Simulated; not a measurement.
# Ba4HgAs: one candidate structure, part 3 of 3

Where does Ba4HgAs go from the start given, RbAlF4 type (P4/mmm, No. 123)?

DFT PBE, scalar-relativistic, plane waves, PAW. The steps go on from the part before.

### 4 Relaxing cell and atoms

The input, input.yaml:

```yaml
crystal:
  lattice:
    - [6.240872432, 0.0, 0.0]
    - [0.0, 6.240872432, 0.0]
    - [0.0, 0.0, 10.7019602338]
  atoms:
    - { symbol: Ba, position: [0.5, 0.0, 0.0] }
    - { symbol: Ba, position: [0.0, 0.5, 0.0] }
    - { symbol: Ba, position: [0.0, 0.0, 0.3011257107] }
    - { symbol: Ba, position: [0.0, 0.0, 0.6988742893] }
    - { symbol: Hg, position: [0.5, 0.5, 0.5] }
    - { symbol: As, position: [0.0, 0.0, 0.0] }
basis:
  ecutwfc: 420
kpoints:
  mp_grid: { grid: [6, 6, 4] }
hamiltonian:
  xc: pbe
scf:
  occupations: { method: gaussian, width: 0.1 }
output:
  forces: true
  stress: true
  eigenvalues: true
relax:
  adjacent_minimum: "off"
  f_tol: 0.01
  max_steps: 80
  cell: { stress_tol: 0.05 }
```

Started as:

```bash
$ dft run input.yaml --threads 1 --pin off --max-ram 2560MiB --backend cpu --events-out ev --progress --plain --runs-dir out
```

Log:

```text
Warning: RAYON_NUM_THREADS=1 ignored (pool sized by the plan → 1); use --threads N
Engine: dft, aarch64-unknown-linux-gnu
Pseudopotentials: kind: paw
Pseudopotential: Ba, paw, valence charge 10, recommended cutoff 420 eV (normal), Ba.paw
Pseudopotential: Hg, paw, valence charge 20, recommended cutoff 420 eV (normal), Hg.paw
Pseudopotential: As, paw, valence charge 15, recommended cutoff 420 eV (normal), As.paw
Functional definition: PBE
  parameter kappa = 0.804
  parameter beta = 0.06672455060314922
  exchange = pbe_x(kappa = kappa, mu = beta*pi^2/3)
  correlation = pbe_c(beta = beta)
Crystal: 6 atoms, lattice volume = 416.825 Å³
Basis set: ecut = 420 eV, 8175 PW (Γ), exchange–correlation on 90×90×144 points (8 copies of the dense FFT grid, shifted against one another)
Bands: 45, of which v1, the nominal top of the filled ones, is band 38 counted from 1 (37 counted from 0)
Symmetry: 16 space group operations
Space group: P4/mmm (ITA 123), of the structure as read, at distance tolerance 7.5e-5 Å
k-points: 30 of 144
Non-local potential: Ba, projectors of the file, l = 0: 3, l = 1: 2, l = 2: 2, l = 3: 2
Non-local potential: Hg, projectors of the file, l = 0: 3, l = 1: 2, l = 2: 2, l = 3: 1
Non-local potential: As, projectors of the file, l = 0: 2, l = 1: 2, l = 2: 3, l = 3: 1
PAW form: soft (Blöchl's): semilocal exchange-correlation on the pseudo side does not see the compensation charge
PAW one-centre angular grid: Ba, 194 points (default); XC on 64 Gauss nodes
PAW one-centre angular grid: Hg, 590 points (default); XC on 64 Gauss nodes
PAW one-centre angular grid: As, 590 points (default); XC on 64 Gauss nodes
Initial density: superposition of atomic densities (neutral atoms: chi_scale 0, normalization atom), corrected by the library's trained network
Initial wavefunctions: pseudopotential atomic-orbital guess
Functional: x = pbe(κ = 0.804, μ = 0.2195149727645171), c = pbe(β = 0.06672455060314922)
SCF iter   1: F=—  HF=-42468.694604 eV  |F-HF|=—  |Δ(HF+E_count)|=         —  Δρ=3.26e-3  dr2=6.64e-1  ethr=1.77e-3  ⟨swp⟩=11.4  Hψ=6881  notcnv=0
preconditioner: auto → LDOS  [metal: Δε(μ)=0.043 eV  Ē_g=4.577 eV  σ=0.100 eV  W_gap=0.24  n_scr=58 (ndim 8)  ℏωp=8.7 eV  f_vac=0.011  D(μ)=6.88/eV (n_scr^D=36)  β→1.0]
SCF iter   2: F=—  HF=-42468.592193 eV  |F-HF|=—  |Δ(HF+E_count)|=   1.02e-1  Δρ=1.55e-3  dr2=2.68e-2  ethr=8.86e-4  ⟨swp⟩=3.4  Hψ=2360  notcnv=0  defer=21
preconditioner: auto → Kerker (q_TF=auto, 2.050 Å⁻¹)  [metal: Δε(μ)=0.004 eV  Ē_g=4.445 eV  σ=0.100 eV  W_gap=0.02  n_scr=58 (ndim 8)  ℏωp=8.7 eV  f_vac=0.004  D(μ)=10.20/eV (n_scr^D=66)  β→0.5]
SCF iter   3: F=—  HF=-42468.591242 eV  |F-HF|=—  |Δ(HF+E_count)|=   9.52e-4  Δρ=6.93e-4  dr2=8.81e-3  ethr=3.58e-5  ⟨swp⟩=2.0  Hψ=2257  notcnv=0  defer=21
SCF iter   4: F=—  HF=-42468.591143 eV  |F-HF|=—  |Δ(HF+E_count)|=   9.84e-5  Δρ=3.23e-4  dr2=1.42e-3  ethr=1.17e-5  ⟨swp⟩=2.0  Hψ=2366  notcnv=0  defer=21
SCF iter   5: F=—  HF=-42468.590621 eV  |F-HF|=—  |Δ(HF+E_count)|=   5.23e-4  Δρ=1.65e-4  dr2=2.66e-4  ethr=1.90e-6  ⟨swp⟩=2.0  Hψ=2454  notcnv=0  defer=21
SCF iter   6: F=—  HF=-42468.590728 eV  |F-HF|=—  |Δ(HF+E_count)|=   1.07e-4  Δρ=6.37e-5  dr2=4.18e-5  ethr=3.55e-7  ⟨swp⟩=2.0  Hψ=2422  notcnv=0  defer=21
SCF iter   7: F=—  HF=-42468.590759 eV  |F-HF|=—  |Δ(HF+E_count)|=   3.15e-5  Δρ=2.97e-5  dr2=6.91e-6  ethr=5.57e-8  ⟨swp⟩=2.0  Hψ=2503  notcnv=0  defer=21
SCF iter   8: F=—  HF=-42468.590762 eV  |F-HF|=—  |Δ(HF+E_count)|=   2.22e-6  Δρ=9.15e-6  dr2=9.20e-7  ethr=9.21e-9  ⟨swp⟩=2.1  Hψ=2460  notcnv=0  defer=21
SCF iter   9: F=—  HF=-42468.590762 eV  |F-HF|=—  |Δ(HF+E_count)|=   3.36e-7  Δρ=3.28e-6  dr2=1.31e-7  ethr=1.23e-9  ⟨swp⟩=2.0  Hψ=2483  notcnv=0  defer=21
SCF iter  10: F=-42468.590762 eV  HF=-42468.590762 eV  |F-HF|=3.73e-9  |Δ(HF+E_count)|=   4.24e-8  Δρ=1.15e-6  dr2=1.88e-8  ethr=1.33e-10  ⟨swp⟩=12.5  Hψ=7635  notcnv=0
SCF 1 converged in 10 iterations: F = -42468.590762 eV  dr2 = 1.88e-8
relax step   1: F+E_penalty+E_count = -42468.59076206 eV  Δ(F+E_penalty+E_count) = +0.000e0 eV  max|allowed force component| = 2.265e-3 eV/Å  Δτ_max = 0.0000 Å  P = -0.015 GPa  Ω = 416.825 Å³  (10 SCF iters, dr2 threshold 1.00e-7 eV, accepted)
Crystal: 6 atoms, lattice volume = 416.730 Å³
Initial density: handed on by an earlier stage of this run
Initial wavefunctions: those handed on with the density
iter 1 solved again at ethr=3.09e-6 eV; its pass at ethr=3.10e-3 eV (dr2=2.32e-3 eV) is discarded
SCF iter   1: F=—  HF=-42468.591723 eV  |F-HF|=—  |Δ(HF+E_count)|=         —  Δρ=2.07e-4  dr2=2.52e-3  ethr=3.09e-6  ⟨swp⟩=2.3  Hψ=6616  notcnv=0
preconditioner: auto → Kerker (q_TF=auto, 2.050 Å⁻¹)  [metal: Δε(μ)=0.012 eV  Ē_g=4.423 eV  σ=0.100 eV  W_gap=0.07  n_scr=58 (ndim 8)  ℏωp=8.7 eV  f_vac=0.000  D(μ)=10.53/eV (n_scr^D=66)]
SCF iter   2: F=—  HF=-42468.591568 eV  |F-HF|=—  |Δ(HF+E_count)|=   1.54e-4  Δρ=1.22e-4  dr2=9.15e-4  ethr=3.09e-6  ⟨swp⟩=1.0  Hψ=1351  notcnv=0
SCF iter   3: F=—  HF=-42468.591479 eV  |F-HF|=—  |Δ(HF+E_count)|=   8.99e-5  Δρ=2.53e-5  dr2=1.53e-5  ethr=1.22e-6  ⟨swp⟩=1.9  Hψ=1903  notcnv=0
SCF iter   4: F=—  HF=-42468.591478 eV  |F-HF|=—  |Δ(HF+E_count)|=   3.61e-7  Δρ=1.46e-5  dr2=4.09e-6  ethr=2.04e-8  ⟨swp⟩=2.1  Hψ=2490  notcnv=0
SCF iter   5: F=—  HF=-42468.591478 eV  |F-HF|=—  |Δ(HF+E_count)|=   2.96e-7  Δρ=5.97e-6  dr2=5.15e-7  ethr=5.46e-9  ⟨swp⟩=2.0  Hψ=2308  notcnv=0
SCF iter   6: F=—  HF=-42468.591478 eV  |F-HF|=—  |Δ(HF+E_count)|=   1.21e-8  Δρ=1.79e-6  dr2=3.86e-8  ethr=6.87e-10  ⟨swp⟩=2.0  Hψ=1796  notcnv=0
SCF iter   7: F=-42468.591478 eV  HF=-42468.591478 eV  |F-HF|=6.04e-10  |Δ(HF+E_count)|=   7.53e-9  Δρ=6.50e-7  dr2=4.68e-9  ethr=2.69e-11  ⟨swp⟩=7.4  Hψ=6830  notcnv=0
SCF 2 converged in 7 iterations: F = -42468.591478 eV  dr2 = 4.68e-9
relax step   2: F+E_penalty+E_count = -42468.59147796 eV  Δ(F+E_penalty+E_count) = -7.159e-4 eV  max|allowed force component| = 1.882e-2 eV/Å  Δτ_max = 0.0070 Å  P = +0.013 GPa  Ω = 416.730 Å³  energy of the carried Pulay correction = +2.770e-6 eV  (7 SCF iters, dr2 threshold 2.02e-8 eV, accepted)
Crystal: 6 atoms, lattice volume = 417.184 Å³
Basis set: ecut = 420 eV, 8151 PW (Γ), exchange–correlation on 90×90×144 points (8 copies of the dense FFT grid, shifted against one another)
iter 1 solved again at ethr=3.08e-7 eV; its pass at ethr=3.10e-3 eV (dr2=2.31e-4 eV) is discarded
SCF iter   1: F=—  HF=-42468.592016 eV  |F-HF|=—  |Δ(HF+E_count)|=         —  Δρ=1.50e-4  dr2=2.40e-4  ethr=3.08e-7  ⟨swp⟩=3.3  Hψ=7642  notcnv=0
preconditioner: auto → Kerker (q_TF=auto, 2.050 Å⁻¹)  [metal: Δε(μ)=0.001 eV  Ē_g=4.426 eV  σ=0.100 eV  W_gap=0.01  n_scr=58 (ndim 8)  ℏωp=8.7 eV  f_vac=0.000  D(μ)=10.29/eV (n_scr^D=66)]
SCF iter   2: F=—  HF=-42468.591987 eV  |F-HF|=—  |Δ(HF+E_count)|=   2.86e-5  Δρ=9.23e-5  dr2=8.96e-5  ethr=3.08e-7  ⟨swp⟩=1.3  Hψ=1361  notcnv=0
SCF iter   3: F=—  HF=-42468.591979 eV  |F-HF|=—  |Δ(HF+E_count)|=   8.37e-6  Δρ=1.82e-5  dr2=6.57e-6  ethr=1.20e-7  ⟨swp⟩=2.1  Hψ=2198  notcnv=0
SCF iter   4: F=—  HF=-42468.591983 eV  |F-HF|=—  |Δ(HF+E_count)|=   4.11e-6  Δρ=9.06e-6  dr2=1.40e-6  ethr=8.75e-9  ⟨swp⟩=2.0  Hψ=2440  notcnv=0
SCF iter   5: F=—  HF=-42468.591982 eV  |F-HF|=—  |Δ(HF+E_count)|=   3.86e-7  Δρ=4.32e-6  dr2=2.03e-7  ethr=1.86e-9  ⟨swp⟩=2.0  Hψ=2436  notcnv=0
SCF iter   6: F=—  HF=-42468.591982 eV  |F-HF|=—  |Δ(HF+E_count)|=   3.23e-8  Δρ=1.62e-6  dr2=3.43e-8  ethr=2.70e-10  ⟨swp⟩=2.3  Hψ=2332  notcnv=0
SCF iter   7: F=-42468.591982 eV  HF=-42468.591982 eV  |F-HF|=7.13e-10  |Δ(HF+E_count)|=   1.79e-9  Δρ=5.56e-7  dr2=5.74e-9  ethr=2.95e-11  ⟨swp⟩=6.4  Hψ=6411  notcnv=0
SCF 3 converged in 7 iterations: F = -42468.591982 eV  dr2 = 5.74e-9
relax step   3: F+E_penalty+E_count = -42468.59198248 eV  Δ(F+E_penalty+E_count) = -5.045e-4 eV  max|allowed force component| = 4.934e-3 eV/Å  Δτ_max = 0.0002 Å  P = +0.014 GPa  Ω = 417.184 Å³  energy of the carried Pulay correction = -1.086e-5 eV  (7 SCF iters, dr2 threshold 2.21e-8 eV, accepted)
Initial wavefunctions: pseudopotential atomic-orbital guess (no wavefunctions were taken with the density)
iter 1 solved again at ethr=1.05e-6 eV; its pass at ethr=3.10e-3 eV (dr2=7.90e-4 eV) is discarded
SCF iter   1: F=—  HF=-42468.591839 eV  |F-HF|=—  |Δ(HF+E_count)|=         —  Δρ=3.19e-5  dr2=1.32e-7  ethr=1.05e-6  ⟨swp⟩=4.2  Hψ=11359  notcnv=0
eigensolver tolerance schedule: the retry pair's looser diagonalisation over-reported the residual by 5997.09 of it (diagonalisation noise at an unbounded share of the residual, at the tolerance the schedule requests for it); recorded, not acted on — ethr = c·dr2/N_el stays at c = 1.0e-1
preconditioner: auto → Kerker (q_TF=auto, 2.050 Å⁻¹)  [metal: Δε(μ)=0.003 eV  Ē_g=4.418 eV  σ=0.100 eV  W_gap=0.02  n_scr=58 (ndim 8)  ℏωp=8.7 eV  f_vac=0.000  D(μ)=10.32/eV (n_scr^D=66)]
SCF iter   2: F=—  HF=-42468.591957 eV  |F-HF|=—  |Δ(HF+E_count)|=   1.18e-4  Δρ=1.61e-5  dr2=2.73e-8  ethr=1.76e-10  ⟨swp⟩=4.0  Hψ=4009  notcnv=0
SCF iter   3: F=—  HF=-42468.591993 eV  |F-HF|=—  |Δ(HF+E_count)|=   3.60e-5  Δρ=1.50e-6  dr2=1.59e-9  ethr=3.64e-11  ⟨swp⟩=2.0  Hψ=2190  notcnv=0
SCF iter   4: F=—  HF=-42468.591993 eV  |F-HF|=—  |Δ(HF+E_count)|=   3.03e-7  Δρ=1.98e-7  dr2=6.70e-10  ethr=2.12e-12  ⟨swp⟩=2.0  Hψ=2452  notcnv=0
SCF iter   5: F=—  HF=-42468.591993 eV  |F-HF|=—  |Δ(HF+E_count)|=   1.19e-9  Δρ=1.70e-7  dr2=3.64e-10  ethr=1.00e-12  ⟨swp⟩=2.0  Hψ=2334  notcnv=0
SCF iter   6: F=—  HF=-42468.591993 eV  |F-HF|=—  |Δ(HF+E_count)|=   1.19e-9  Δρ=8.06e-8  dr2=7.65e-11  ethr=1.00e-12  ⟨swp⟩=1.3  Hψ=1361  notcnv=0
SCF iter   7: F=-42468.591993 eV  HF=-42468.591993 eV  |F-HF|=0.00e0  |Δ(HF+E_count)|=  1.53e-10  Δρ=1.98e-8  dr2=5.30e-12  ethr=1.00e-12  ⟨swp⟩=5.5  Hψ=5973  notcnv=0
SCF 4 converged in 7 iterations: F = -42468.591993 eV  dr2 = 5.30e-12
relax step   4: F+E_penalty+E_count = -42468.59199337 eV  Δ(F+E_penalty+E_count) = -1.089e-5 eV  max|allowed force component| = 4.950e-3 eV/Å  Δτ_max = 0.0000 Å  P = +0.014 GPa  Ω = 417.184 Å³  stress off target by 2.14e-2 GPa  SCF on the basis re-selected at this cell (its energy is not comparable with the rows above)  (7 SCF iters)
basis re-selected at this cell: Δ(F+E_penalty+E_count) = -1.089e-5 eV, ΔP = -0.000 GPa vs the last step (what re-selecting the basis moved, of the pressure what is left beyond the Pulay correction that the steps carried, after the strain that the cell walked since its last selection, with what the two solves' SCF thresholds leave and, on support functions, any second-order correction that the steps lacked; it is no measure of the basis error at this ecutwfc). This SCF's stress stands 2.14e-2 GPa from its target on what of the cell is left free (relax.cell.stress_tol is 5.00e-2 GPa) and its largest allowed force component is 4.95e-3 eV/Å (relax.f_tol is 1.00e-2 eV/Å): within both
SCF converged after 7 iterations
Free energy (F): -42468.591993 eV
Harris-Foulkes:  -42468.591993 eV  (|F-HF|=0.00e0)
Internal energy: -42468.540385 eV  (E = F + TS)
E sigma→0 (E₀):  -42468.566189 eV
Entropy (-TS):   -0.051609 eV (-8.601 meV/atom)
Fermi energy:    4.293409 eV
--- Per-component energies (eV) ---
  E_band       = -1326.649799
  E_kinetic    = 1374.661725
  E_local      = -9513.273666  (includes V_loc(G=0)·N_el)
  E_nonlocal   = -370.360562
  E_hartree    = 4206.392714
  E_xc         = -965.503112
  E_vxc        = -875.114533  (∫ρ·V_xc dr)
  E_paw        = -32683.949353  (= ΣΔE_a)
  E_vpaw       = -355.349122  (= ΣTr[D̂ρ^β])
  E_aug_tail   = 0.000928  (compensation charges beyond the density's cutoff)
  E_ewald      = -4516.509059
  E_smearing   = -0.051609  (= −TS)
  E_closure    = 0.000000  (closes the sum)
  Σ components = -42468.591993   (vs F -42468.591993, Δ=0.00e0)
--- Forces (eV/Å), atoms counted from 1 ---
  atom   1  Ba     0.00000000     0.00000000     0.00000000
  atom   2  Ba     0.00000000     0.00000000     0.00000000
  atom   3  Ba     0.00000000     0.00000000     0.00495018
  atom   4  Ba     0.00000000     0.00000000    -0.00495018
  atom   5  Hg    -0.00000000     0.00000000     0.00000000
  atom   6  As     0.00000000     0.00000000     0.00000000
  max |Σ_I F_I| component: 1.27e-29 eV/Å
--- Stress (GPa, compression-positive) ---
        0.010809       0.000000       0.000000
        0.000000       0.010809       0.000000
        0.000000       0.000000       0.021437
  P = ⅓ Tr σ = 0.0144 GPa (0.144 kbar)
--- Band table (eV; the first three rows and the last of 30) ---
  k-point 0: bands = ["-110.2170", "-58.6685", "-58.6685", "-58.6502", "-30.6445", "-30.6294", "-30.6294", "-30.6224", "-30.6115", "-25.5361", "-25.5253", "-24.6582", "-24.6209", "-10.7907", "-10.6980", "-10.6980", "-10.6732", "-10.6732", "-10.6116", "-10.0194", "-10.0194", "-9.9407", "-9.8966", "-9.7460", "-9.7460", "-6.1072", "-2.0865", "-2.0773", "-2.0544", "-2.0544", "-2.0432", "0.5016", "1.9778", "2.9664", "2.9664", "3.0509", "3.7508", "4.2400", "4.3855", "4.4410", "4.4410", "4.4416", "4.8930", "5.2221", "5.2913"]
  k-point 1: bands = ["-110.2170", "-58.6685", "-58.6685", "-58.6502", "-30.6445", "-30.6294", "-30.6294", "-30.6224", "-30.6115", "-25.5360", "-25.5253", "-24.6582", "-24.6209", "-10.7817", "-10.6951", "-10.6951", "-10.6763", "-10.6763", "-10.6200", "-10.0193", "-10.0193", "-9.9433", "-9.8966", "-9.7460", "-9.7460", "-6.1007", "-2.0865", "-2.0773", "-2.0544", "-2.0544", "-2.0432", "0.4995", "1.8994", "2.8773", "2.9767", "2.9767", "3.9909", "4.3608", "4.3608", "4.3643", "4.3880", "4.5104", "5.0443", "5.0760", "5.3784"]
  k-point 2: bands = ["-110.2170", "-58.6685", "-58.6685", "-58.6502", "-30.6445", "-30.6294", "-30.6294", "-30.6224", "-30.6115", "-25.5360", "-25.5254", "-24.6582", "-24.6209", "-10.7715", "-10.6905", "-10.6905", "-10.6809", "-10.6809", "-10.6296", "-10.0192", "-10.0192", "-9.9459", "-9.8966", "-9.7460", "-9.7460", "-6.0941", "-2.0865", "-2.0772", "-2.0544", "-2.0544", "-2.0432", "0.4966", "1.8309", "2.7555", "2.9874", "2.9874", "4.2047", "4.2921", "4.2921", "4.3905", "4.4277", "4.6292", "4.8901", "5.2710", "5.4471"]
  k-point 29: bands = ["-110.2170", "-58.6685", "-58.6685", "-58.6502", "-30.6444", "-30.6294", "-30.6294", "-30.6221", "-30.6115", "-25.5358", "-25.5250", "-24.6398", "-24.6398", "-10.7659", "-10.7565", "-10.7039", "-10.7039", "-10.6783", "-10.6783", "-10.1903", "-10.0439", "-9.9175", "-9.9175", "-9.7408", "-9.6502", "-5.1259", "-2.0920", "-2.0649", "-2.0566", "-2.0566", "-2.0380", "0.8167", "1.1520", "1.1520", "1.3578", "4.2679", "4.2679", "4.3927", "4.4119", "4.7189", "4.7189", "5.0900", "5.1744", "5.1744", "5.5317"]
--- Relaxed structure (3 steps of the walk, 3 accepted, 1 SCFs on fresh bases) ---
  F+E_penalty+E_count = -42468.59199337 eV   max|allowed force component| = 4.950e-3 eV/Å   (the final SCF, on the basis selected at the relaxed cell)
  cell:  # Å, volume = 417.1838 Å³
    - [6.224517757284525, -8.04521795417654e-35, 0.0]
    - [-8.04521795417654e-35, 6.224517757284525, 0.0]
    - [0.0, 0.0, 10.76752685431084]
  atoms:
    - { symbol: Ba, position: [0.5, 1.2870868325127403e-35, -1.3507832818156916e-20] }
    - { symbol: Ba, position: [-1.0095783544782872e-36, 0.5, -1.3507832818156916e-20] }
    - { symbol: Ba, position: [-5.06296010604036e-36, -1.028916049327746e-35, 0.3004901833376298] }
    - { symbol: Ba, position: [2.5932602209807925e-35, -2.5741736650254816e-36, 0.6995098166623699] }
    - { symbol: Hg, position: [0.5, 0.5, 0.49999999999999994] }
    - { symbol: As, position: [-8.649223514485616e-36, -2.6947203342169188e-36, -1.3507832818156916e-20] }
```

Wall time 3.2 min (1 thread of Arm Neoverse V2, shared host); peak memory 0.81 GiB.

Relaxation path:

```
step  E - E(step 1) (eV/cell)  largest force component (eV/Å)  pressure (GPa)  volume (Å³)
   1                   0.0000                          0.0023           -0.02       416.83
   2                  -0.0007                          0.0188            0.01       416.73
   3                  -0.0012                          0.0049            0.01       417.18
   4                  -0.0012                          0.0050            0.01       417.18
```

Step 1 is the start. Step 4 repeats the geometry before it on a plane-wave basis chosen anew for that cell, so its energy need not be comparable with the rows above.

|  | before | after | change |
| --- | --- | --- | --- |
| a (Å) | 6.241 | 6.225 | -0.3 % |
| b (Å) | 6.241 | 6.225 | -0.3 % |
| c (Å) | 10.702 | 10.768 | +0.6 % |
| volume (Å³/atom) | 69.47 | 69.53 | +0.1 % |
| shortest distance (Å) | 3.120 | 3.112 | -0.3 % |
| space group (0.01 Å) | P4/mmm | P4/mmm | same |

The run keeps the 16 symmetry operations of the start, so it could not have lowered the symmetry.

### 5 Results

The summary covers parts 1 to 3. Changes of volume or cell count from the first structure of part 1.

Formation energies count from the elements, computed with the same settings in runs not shown here.

```
                          quantity                                                                       value
                              cell  a = 6.225 Å, b = 6.225 Å, c = 10.768 Å, α = 90.00°, β = 90.00°, γ = 90.00°
                       space group                                                            P4/mmm (No. 123)
                            volume                                                               69.53 Å³/atom
                   gap on the mesh                                                                none (metal)
formation energy from the elements                                                              -0.139 eV/atom
```

**Reading.** The space group stayed P4/mmm, and from the first guess the volume went from 30.19 to 69.53 Å³/atom. With -0.14 eV/atom it lies under the elements, which doesn't yet make it stable against other compounds of them. The runs treat Hg without spin-orbit coupling.
